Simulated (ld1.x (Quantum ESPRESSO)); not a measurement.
# Hf: generating and testing a TM potential, part 2 of 2

Aim: build the potential from the settings below, then test how well it stands in for the atom: other configurations, scattering, ghost states and the plane-wave cutoff that it needs.

ld1.x (Quantum ESPRESSO) 7.5; PBE, scalar-relativistic. Earlier steps stand in the parts before.

### 3 Configuration tests

Hf.test.in

```
 &input
   title='Hf', zed=72., rel=1, dft='PBE', iswitch=2,
   config='[Xe] 4f14 5d2.5 6s1.5 6p0'
 /
 &test
   file_pseudo='Hf.UPF', nconf=8,
   configts(1)='5d2.5 6s1.5 6p0',
   configts(2)='5d2 6s2 6p0',
   configts(3)='5d2 6s1 6p0',
   configts(4)='5d2 6s0 6p0',
   configts(5)='5d1 6s2 6p1',
   configts(6)='5d2 6s0 6p1',
   configts(7)='5d2 6s0 6p2',
   configts(8)='5d1 6s0 6p0'
 /
```

Launch:

```sh
$ ld1.x < Hf.test.in > Hf.test.out
```

Hf.test.out, the pseudopotential blocks, each with the warnings that came before it:

```text
     ---------------------- Testing the pseudopotential ----------------------

     Hf
     scalar relativistic calculation

     atomic number is 72.00   valence charge is  4.00
     dft =PBE   lsd =0 sic =0 latt =0  beta=0.20 tr2=1.0E-14
     mesh =1271 r(mesh) =  99.31870 xmin = -7.00 dx = 0.01250

     n l     nl             e AE (Ry)        e PS (Ry)    De AE-PS (Ry)
     3 2     5D   1( 2.50)       -0.16888       -0.16888       -0.00000
     1 0     6S   1( 1.50)       -0.36016       -0.36016        0.00000
     2 1     6P   1( 0.00)       -0.09728       -0.09728       -0.00000

     eps = 2.2E-16  iter =  4

     Etot =  -30156.350724 Ry,  -15078.175362 Ha, -410298.053655 eV
     Etotps =   -35.012473 Ry,     -17.506237 Ha,    -476.368966 eV

     Ekin =       5.786909 Ry,       2.893455 Ha,      78.734913 eV
     Encl =     -13.585134 Ry,      -6.792567 Ha,    -184.835163 eV
     Ehrt =       4.951870 Ry,       2.475935 Ha,      67.373617 eV
     Ecxc =     -32.109569 Ry,     -16.054784 Ha,    -436.872940 eV
     (Ecc =     -29.366231 Ry,     -14.683116 Ha,    -399.547928 eV)
     Epseu=      -0.056549 Ry,      -0.028275 Ha,      -0.769394 eV

     ---------------------- End of pseudopotential test ----------------------

     ---------------------- Testing the pseudopotential ----------------------

     Hf
     scalar relativistic calculation

     atomic number is 72.00   valence charge is  4.00
     dft =PBE   lsd =0 sic =0 latt =0  beta=0.20 tr2=1.0E-14
     mesh =1271 r(mesh) =  99.31870 xmin = -7.00 dx = 0.01250

     n l     nl             e AE (Ry)        e PS (Ry)    De AE-PS (Ry)
     3 2     5D   1( 2.00)       -0.19761       -0.20098        0.00336
     1 0     6S   1( 2.00)       -0.37544       -0.37450       -0.00094
     2 1     6P   1( 0.00)       -0.10262       -0.10149       -0.00113

     eps = 3.0E-15  iter =  7

     Etot =  -30156.442974 Ry,  -15078.221487 Ha, -410299.308785 eV
     Etotps =   -35.103870 Ry,     -17.551935 Ha,    -477.612484 eV
     dEtot_ae =      -0.092250 Ry
     dEtot_ps =      -0.091397 Ry,   Delta E=      -0.000853 Ry

     Ekin =       5.085807 Ry,       2.542903 Ha,      69.195929 eV
     Encl =     -13.237498 Ry,      -6.618749 Ha,    -180.105338 eV
     Ehrt =       4.865896 Ry,       2.432948 Ha,      66.203891 eV
     Ecxc =     -31.994808 Ry,     -15.997404 Ha,    -435.311538 eV
     (Ecc =     -29.366231 Ry,     -14.683116 Ha,    -399.547928 eV)
     Epseu=       0.176733 Ry,       0.088366 Ha,       2.404571 eV

     ---------------------- End of pseudopotential test ----------------------

     ---------------------- Testing the pseudopotential ----------------------

     Hf
     scalar relativistic calculation

     atomic number is 72.00   valence charge is  4.00
     dft =PBE   lsd =0 sic =0 latt =0  beta=0.20 tr2=1.0E-14
     mesh =1271 r(mesh) =  99.31870 xmin = -7.00 dx = 0.01250

     n l     nl             e AE (Ry)        e PS (Ry)    De AE-PS (Ry)
     3 2     5D   1( 2.00)       -0.67663       -0.68077        0.00414
     1 0     6S   1( 1.00)       -0.80664       -0.80741        0.00078
     2 1     6P   1( 0.00)       -0.46737       -0.46957        0.00219

     eps = 4.2E-15  iter =  9

     Etot =  -30155.856735 Ry,  -15077.928367 Ha, -410291.332597 eV
     Etotps =   -34.517533 Ry,     -17.258767 Ha,    -469.634962 eV
     dEtot_ae =       0.493989 Ry
     dEtot_ps =       0.494940 Ry,   Delta E=      -0.000952 Ry

     Ekin =       5.417822 Ry,       2.708911 Ha,      73.713225 eV
     Encl =     -11.249707 Ry,      -5.624853 Ha,    -153.060057 eV
     Ehrt =       3.150907 Ry,       1.575454 Ha,      42.870279 eV
     Ecxc =     -31.693240 Ry,     -15.846620 Ha,    -431.208493 eV
     (Ecc =     -29.366231 Ry,     -14.683116 Ha,    -399.547928 eV)
     Epseu=      -0.143316 Ry,      -0.071658 Ha,      -1.949917 eV

     ---------------------- End of pseudopotential test ----------------------

     Warning: n=1, l=0 expected 0 nodes, found 1
     ---------------------- Testing the pseudopotential ----------------------

     Hf
     scalar relativistic calculation

     atomic number is 72.00   valence charge is  4.00
     dft =PBE   lsd =0 sic =0 latt =0  beta=0.20 tr2=1.0E-14
     mesh =1271 r(mesh) =  99.31870 xmin = -7.00 dx = 0.01250

     n l     nl             e AE (Ry)        e PS (Ry)    De AE-PS (Ry)
     3 2     5D   1( 2.00)       -1.22774       -1.23398        0.00624  !
     1 0     6S   1( 0.00)       -1.28626       -1.35622        0.06996  !
     2 1     6P   1( 0.00)       -0.88327       -0.90520        0.02193  !

     eps = 9.8E-15  iter =  5

     Etot =  -30154.814546 Ry,  -15077.407273 Ha, -410277.152887 eV
     Etotps =   -33.473038 Ry,     -16.736519 Ha,    -455.423882 eV
     dEtot_ae =       1.536178 Ry
     dEtot_ps =       1.539435 Ry,   Delta E=      -0.003257 Ry

     Ekin =       5.622333 Ry,       2.811167 Ha,      76.495741 eV
     Encl =      -8.876211 Ry,      -4.438106 Ha,    -120.767004 eV
     Ehrt =       1.715571 Ry,       0.857785 Ha,      23.341526 eV
     Ecxc =     -31.355222 Ry,     -15.677611 Ha,    -426.609527 eV
     (Ecc =     -29.366231 Ry,     -14.683116 Ha,    -399.547928 eV)
     Epseu=      -0.579509 Ry,      -0.289754 Ha,      -7.884618 eV

     ---------------------- End of pseudopotential test ----------------------

     BEWARE! Errors in PS-KS equations
     Warning: n=2, l=1 expected 0 nodes, found 1
     Warning: n=3, l=2 expected 0 nodes, found 1
     ---------------------- Testing the pseudopotential ----------------------

     Hf
     scalar relativistic calculation

     atomic number is 72.00   valence charge is  4.00
     dft =PBE   lsd =0 sic =0 latt =0  beta=0.20 tr2=1.0E-14
     mesh =1271 r(mesh) =  99.31870 xmin = -7.00 dx = 0.01250

     n l     nl             e AE (Ry)        e PS (Ry)    De AE-PS (Ry)
     3 2     5D   1( 1.00)       -0.36520       -0.52281        0.15761  !
     1 0     6S   1( 2.00)       -0.48190       -0.56006        0.07817  !
     2 1     6P   1( 1.00)       -0.16809       -0.10946       -0.05863  !

     eps = 9.7E-16  iter = 17

     Etot =  -30156.298773 Ry,  -15078.149386 Ha, -410297.346824 eV
     Etotps =   -31.118634 Ry,     -15.559317 Ha,    -423.390589 eV
     dEtot_ae =       0.051951 Ry
     dEtot_ps =       3.893839 Ry,   Delta E=      -3.841888 Ry

     Ekin =      -1.752403 Ry,      -0.876202 Ha,     -23.842661 eV
     Encl =       0.000000 Ry,       0.000000 Ha,       0.000000 eV
     Ehrt =       0.000000 Ry,       0.000000 Ha,       0.000000 eV
     Ecxc =     -29.366231 Ry,     -14.683116 Ha,    -399.547928 eV
     (Ecc =     -29.366231 Ry,     -14.683116 Ha,    -399.547928 eV)

     ---------------------- End of pseudopotential test ----------------------

     ---------------------- Testing the pseudopotential ----------------------

     Hf
     scalar relativistic calculation

     atomic number is 72.00   valence charge is  4.00
     dft =PBE   lsd =0 sic =0 latt =0  beta=0.20 tr2=1.0E-14
     mesh =1271 r(mesh) =  99.31870 xmin = -7.00 dx = 0.01250

     n l     nl             e AE (Ry)        e PS (Ry)    De AE-PS (Ry)
     3 2     5D   1( 2.00)       -0.76073       -0.75263       -0.00810  !
     1 0     6S   1( 0.00)       -0.86782       -0.86087       -0.00695  !
     2 1     6P   1( 1.00)       -0.51939       -0.51712       -0.00227

     eps = 3.0E-15  iter = 11

     Etot =  -30155.512868 Ry,  -15077.756434 Ha, -410286.654050 eV
     Etotps =   -34.176511 Ry,     -17.088256 Ha,    -464.995125 eV
     dEtot_ae =       0.837855 Ry
     dEtot_ps =       0.835962 Ry,   Delta E=       0.001894 Ry

     Ekin =       5.626702 Ry,       2.813351 Ha,      76.555175 eV
     Encl =     -10.910848 Ry,      -5.455424 Ha,    -148.449643 eV
     Ehrt =       2.936386 Ry,       1.468193 Ha,      39.951563 eV
     Ecxc =     -31.628377 Ry,     -15.814189 Ha,    -430.325994 eV
     (Ecc =     -29.366231 Ry,     -14.683116 Ha,    -399.547928 eV)
     Epseu=      -0.200374 Ry,      -0.100187 Ha,      -2.726227 eV

     ---------------------- End of pseudopotential test ----------------------

     ---------------------- Testing the pseudopotential ----------------------

     Hf
     scalar relativistic calculation

     atomic number is 72.00   valence charge is  4.00
     dft =PBE   lsd =0 sic =0 latt =0  beta=0.20 tr2=1.0E-14
     mesh =1271 r(mesh) =  99.31870 xmin = -7.00 dx = 0.01250

     n l     nl             e AE (Ry)        e PS (Ry)    De AE-PS (Ry)
     3 2     5D   1( 2.00)       -0.36405       -0.36281       -0.00124
     1 0     6S   1( 0.00)       -0.49686       -0.49300       -0.00386
     2 1     6P   1( 2.00)       -0.19323       -0.19074       -0.00249

     eps = 9.1E-15  iter =  9

     Etot =  -30155.865133 Ry,  -15077.932567 Ha, -410291.446864 eV
     Etotps =   -34.526099 Ry,     -17.263049 Ha,    -469.751502 eV
     dEtot_ae =       0.485590 Ry
     dEtot_ps =       0.486375 Ry,   Delta E=      -0.000784 Ry

     Ekin =       5.608992 Ry,       2.804496 Ha,      76.314222 eV
     Encl =     -12.456242 Ry,      -6.228121 Ha,    -169.475810 eV
     Ehrt =       4.283920 Ry,       2.141960 Ha,      58.285707 eV
     Ecxc =     -31.843530 Ry,     -15.921765 Ha,    -433.253300 eV
     (Ecc =     -29.366231 Ry,     -14.683116 Ha,    -399.547928 eV)
     Epseu=      -0.119238 Ry,      -0.059619 Ha,      -1.622321 eV

     ---------------------- End of pseudopotential test ----------------------

     ---------------------- Testing the pseudopotential ----------------------

     Hf
     scalar relativistic calculation

     atomic number is 72.00   valence charge is  4.00
     dft =PBE   lsd =0 sic =0 latt =0  beta=0.20 tr2=1.0E-14
     mesh =1271 r(mesh) =  99.31870 xmin = -7.00 dx = 0.01250

     n l     nl             e AE (Ry)        e PS (Ry)    De AE-PS (Ry)
     3 2     5D   1( 1.00)       -1.99375       -2.03391        0.04017  !
     1 0     6S   1( 0.00)       -1.90796       -2.30513        0.39717  !
     2 1     6P   1( 0.00)       -1.41859       -1.68369        0.26510  !

     eps = 2.3E-15  iter =  5

     Etot =  -30153.212710 Ry,  -15076.606355 Ha, -410255.358809 eV
     Etotps =   -31.849958 Ry,     -15.924979 Ha,    -433.340750 eV
     dEtot_ae =       3.138013 Ry
     dEtot_ps =       3.162516 Ry,   Delta E=      -0.024502 Ry

     Ekin =       3.264878 Ry,       1.632439 Ha,      44.420934 eV
     Encl =      -4.764924 Ry,      -2.382462 Ha,     -64.830094 eV
     Ehrt =       0.470448 Ry,       0.235224 Ha,       6.400767 eV
     Ecxc =     -30.463711 Ry,     -15.231856 Ha,    -414.479907 eV
     (Ecc =     -29.366231 Ry,     -14.683116 Ha,    -399.547928 eV)
     Epseu=      -0.356649 Ry,      -0.178324 Ha,      -4.852450 eV

     ---------------------- End of pseudopotential test ----------------------
```

1 test gave no usable energy difference (5d1 6s2 6p1).

Energies count from the reference configuration 5d2.5 6s1.5 6p0; the error is all-electron less pseudo. A star marks tests that logged a warning.

```csv
valence configuration,charge,ΔE all-electron (eV),error AE − PS (meV)
5d2 6s2 6p0,0,-1.255,-12
5d2 6s1 6p0,+1,6.721,-13
5d2 6s0 6p0 *,+2,20.901,-44
5d2 6s0 6p1,+1,11.400,+26
5d2 6s0 6p2,0,6.607,-11
5d1 6s0 6p0,+3,42.695,-333
```

### 4 Scattering by logarithmic derivatives

Taken from the files of the generation run. The phase is arctan(r·u′/u) with u = r·R, unwrapped, with energies in Ry. A pole is an energy at which the radial function vanishes at the test radius. The pseudo phase is shifted by a multiple of π to meet the all-electron one at the reference energy. Levels narrower than the energy grid can be missing from the poles. The last column is the largest difference on the grid between −1 and +1 Ry.

```tsv
channel	radius (bohr)	reference (Ry)	poles AE	poles PS	window around the reference with phases within 0.05 rad (Ry)	largest difference near zero (rad)
s	3.60	-0.36	0.47, 5.00	-1.09, 0.48, 4.39	-1.0 to 2.0	0.011
p	3.60	-0.10	1.40	0.45, 1.71	below 0.1	3.037
d	3.60	-0.17	0.07, 3.15	0.07, 3.15	the whole range	0.000
```

Phases (rad) along the scan:

| E (Ry) | p AE | p PS | s AE | s PS |
| --- | --- | --- | --- | --- |
| -2.00 | 1.361 | 1.352 | 1.331 | 4.471 |
| -1.52 | 1.319 | 1.312 | 1.270 | 4.406 |
| -1.04 | 1.250 | 1.243 | 1.123 | 1.182 |
| -0.56 | 1.092 | 1.084 | 0.329 | 0.334 |
| -0.08 | 0.417 | 0.416 | -1.291 | -1.289 |
| 0.40 | -1.102 | -1.345 | -1.551 | -1.549 |
| 0.88 | -1.444 | -4.481 | -1.661 | -1.659 |
| 1.36 | -1.564 | -4.650 | -1.762 | -1.762 |
| 1.84 | -1.641 | -4.732 | -1.938 | -1.955 |
| 2.32 | -1.720 | -4.798 | -2.639 | -2.895 |
| 2.80 | -1.848 | -4.880 | -4.157 | -4.299 |
| 3.28 | -2.257 | -5.045 | -4.487 | -4.548 |
| 3.76 | -3.929 | -5.907 | -4.596 | -4.641 |
| 4.24 | -4.441 | -7.440 | -4.654 | -4.698 |
| 4.72 | -4.574 | -7.684 | -4.694 | -4.744 |

### 5 Cutoff and ghost test in a Bessel basis

A separate test, outside the generator: the pseudo-atom's Hamiltonian at the reference potential is diagonalised in spherical Bessel functions j_l(qr) that vanish at 20 bohr, with q² up to the cutoff.

All-electron valence levels (Ry): 6s -0.3602, 6p -0.0973, 5d -0.1689. The lowest levels of each channel (Ry) by cutoff; the last column sums, over occupied levels, occupation times the distance from the level at 400 Ry. A positive value at high cutoff is not a bound level.

| cutoff (Ry) | s #1 | s #2 | p #1 | d #1 | f #1 | Σ f·Δε (mRy) |
| --- | --- | --- | --- | --- | --- | --- |
| 8 | -0.6415 | -0.3556 | -0.0972 | -0.0498 | 0.0996 | 304.5 |
| 12 | -1.0127 | -0.3596 | -0.0972 | -0.1143 | 0.0996 | 137.2 |
| 18 | -1.0829 | -0.3601 | -0.0972 | -0.1585 | 0.0996 | 26.1 |
| 21 | -1.0834 | -0.3601 | -0.0973 | -0.1647 | 0.0996 | 10.6 |
| 25 | -1.0836 | -0.3601 | -0.0973 | -0.1674 | 0.0996 | 3.6 |
| 30 | -1.0844 | -0.3602 | -0.0973 | -0.1687 | 0.0996 | 0.5 |
| 40 | -1.0849 | -0.3602 | -0.0973 | -0.1688 | 0.0996 | 0.1 |
| 400 | -1.0849 | -0.3602 | -0.0973 | -0.1689 | 0.0996 | 0.0 |

The sum stays within 10 mRy from 25 Ry and within 1 mRy from 30 Ry. The sum leaves out empty levels, which can need more. Ghost test: ghost state, bound below the all-electron valence or empty levels of the same l: s at -14.8 eV.

### 6 Outcome

The summary covers parts 1 to 2.

| quantity | value |
| --- | --- |
| cutoffs for 10 and 1 mRy, occupied levels | 25 Ry and 30 Ry |
| bound ghosts | s at -14.76 eV |
| largest test error (AE − PS) | -333 meV, for 5d1 6s0 6p0 (1 test unsolved) |
| largest phase difference near zero energy, channels read | 3.037 rad |

It has a bound ghost (s), a state that the atom doesn't have, and that rules the file out. By total energies transferability is poor: the largest error is 333 meV on 42.7 eV, for 5d1 6s0 6p0. Of the tests 1 gave no usable energy difference, which is a warning in itself. The potential is soft on the atom at that tolerance: the looser tolerance needs 25 Ry. The slowest occupied level is 5d: taken alone it needs 30 Ry to come within 1 mRy, against 12 Ry for 6s. Near zero energy the largest phase difference among the channels read is 3.04 rad, in the p channel. A step near π is an extra or missing state, not a misfit of shape. The pseudo curves have poles with no partner nearby in the atom's: s at -1.09 Ry, p at 0.45 Ry. At positive energy that is a spurious or a displaced resonance. These are tests on the free atom; a crystal test is still owed.

Timing: the calculation behind this took 1.5 s on one thread of Arm Neoverse V2. The machine was shared, so the time is rough.
